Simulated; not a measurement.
Run this with the program through its Python package and show what comes out.

Contents of `ch4cl2osi.xyz`:
```text
9

C    -0.62950   -0.16560    1.18860
O     0.56820    0.27770    0.64040
Si    0.81090    0.19840   -1.00520
Cl    0.64110   -1.71980   -1.60410
Cl   -0.56000    1.31950   -1.96270
H    -0.87940   -1.16430    0.98340
H    -0.61150    0.01850    2.26610
H    -1.46000    0.51380    0.78910
H     2.20870    0.67550   -1.31270
```

`opt_ch4cl2osi.py`
```python
import dft as az
import numpy as np

BASIS_SET = "cc-pVDZ"
XC = "cam_b3lyp"

molecule = az.Crystal.molecule_from_extxyz("ch4cl2osi.xyz")

calculation = (
    molecule.calculation()
    .basis(gaussian=BASIS_SET)
    .functional(XC)
    .scf(lower_state_search="standard")
)
symbols = [site.symbol for site in molecule.cartesian_sites]
start = np.array([site.position_ang for site in molecule.cartesian_sites], dtype=float)
def progress(event):
    if event["event"] == "relax_step":
        row = event["data"]
        print(f"step {row['step']:3d}  E = {row['lagrangian_ev']:.6f} eV  max force {row['allowed_force_max_ev_ang']:.4f} eV/A")


report = calculation.relax(force_tolerance=0.02).session().plan().execute(on_event=progress).report
end = np.array(report["positions_ang"])

for key in ("converged", "free_energy_ev", "reference_energy_ev", "n_frozen", "n_occupied", "n_virtual"):
    print(f"{key:22s} {report[key]}")

print("bond        before    after (A)")
for i, j in [(0, 1), (0, 5), (0, 6), (0, 7), (1, 2), (2, 3), (2, 4), (2, 8)]:
    d0, d1 = (np.linalg.norm(xyz[i] - xyz[j]) for xyz in (start, end))
    print(f"{symbols[i]}{i}-{symbols[j]}{j}".ljust(10), f"{d0:8.4f} {d1:8.4f}")
for i, j, k in [(1, 0, 5), (1, 0, 6), (1, 0, 7), (5, 0, 6), (5, 0, 7), (6, 0, 7), (0, 1, 2), (1, 2, 3)]:
    u, v = end[i] - end[j], end[k] - end[j]
    print(f"angle {symbols[i]}{i}-{symbols[j]}{j}-{symbols[k]}{k}: {np.degrees(np.arccos(np.clip(u @ v / np.linalg.norm(u) / np.linalg.norm(v), -1, 1))):.2f} deg")

charges = report["charge_distribution"]
print("dipole moment", round(4.803205 * float(np.linalg.norm(charges["dipole_moment_e_ang"])), 3), "D")
print("Mulliken:", [(s, round(q, 3)) for s, q in zip(symbols, charges["mulliken_charges_e"])])
```

`python opt_ch4cl2osi.py` gives:
```text
step   1  E = -36075.235721 eV  max force 3.1442 eV/A
step   2  E = -36075.443961 eV  max force 0.8062 eV/A
step   3  E = -36075.465706 eV  max force 0.3713 eV/A
step   4  E = -36075.470014 eV  max force 0.1553 eV/A
step   5  E = -36075.470855 eV  max force 0.1846 eV/A
step   6  E = -36075.472403 eV  max force 0.0421 eV/A
step   7  E = -36075.472471 eV  max force 0.0019 eV/A
converged              True
free_energy_ev         -36075.472595849285
reference_energy_ev    -36075.472595849285
n_frozen               0
n_occupied             [33, 33]
n_virtual              [69, 69]
bond        before    after (A)
C0-O1        1.3898   1.4212
C0-H5        1.0497   1.1018
C0-H6        1.0933   1.0979
C0-H7        1.1450   1.1018
O1-Si2       1.6653   1.6465
Si2-Cl3      2.0167   2.0732
Si2-Cl4      2.0132   2.0732
Si2-H8       1.5087   1.4725
angle O1-C0-H5: 111.08 deg
angle O1-C0-H6: 107.50 deg
angle O1-C0-H7: 111.02 deg
angle H5-C0-H6: 109.00 deg
angle H5-C0-H7: 109.16 deg
angle H6-C0-H7: 109.02 deg
angle C0-O1-Si2: 126.38 deg
angle O1-Si2-Cl3: 110.60 deg
dipole moment 1.426 D
Mulliken: [('C', 0.113), ('O', -0.387), ('Si', 0.601), ('Cl', -0.21), ('Cl', -0.21), ('H', 0.042), ('H', 0.045), ('H', 0.042), ('H', -0.035)]
```

The settings weren't tested for convergence. The end point is the stationary point reached from this start; no frequency run checks that it is a minimum, and the basis set is modest. Finished in 56 s on 1 thread of Intel(R) Xeon(R) Platinum 8488C (Sapphire Rapids), on a shared host, peak memory 0.37 GiB.

(Lines on the test bed's own set-up are left out of the output.)
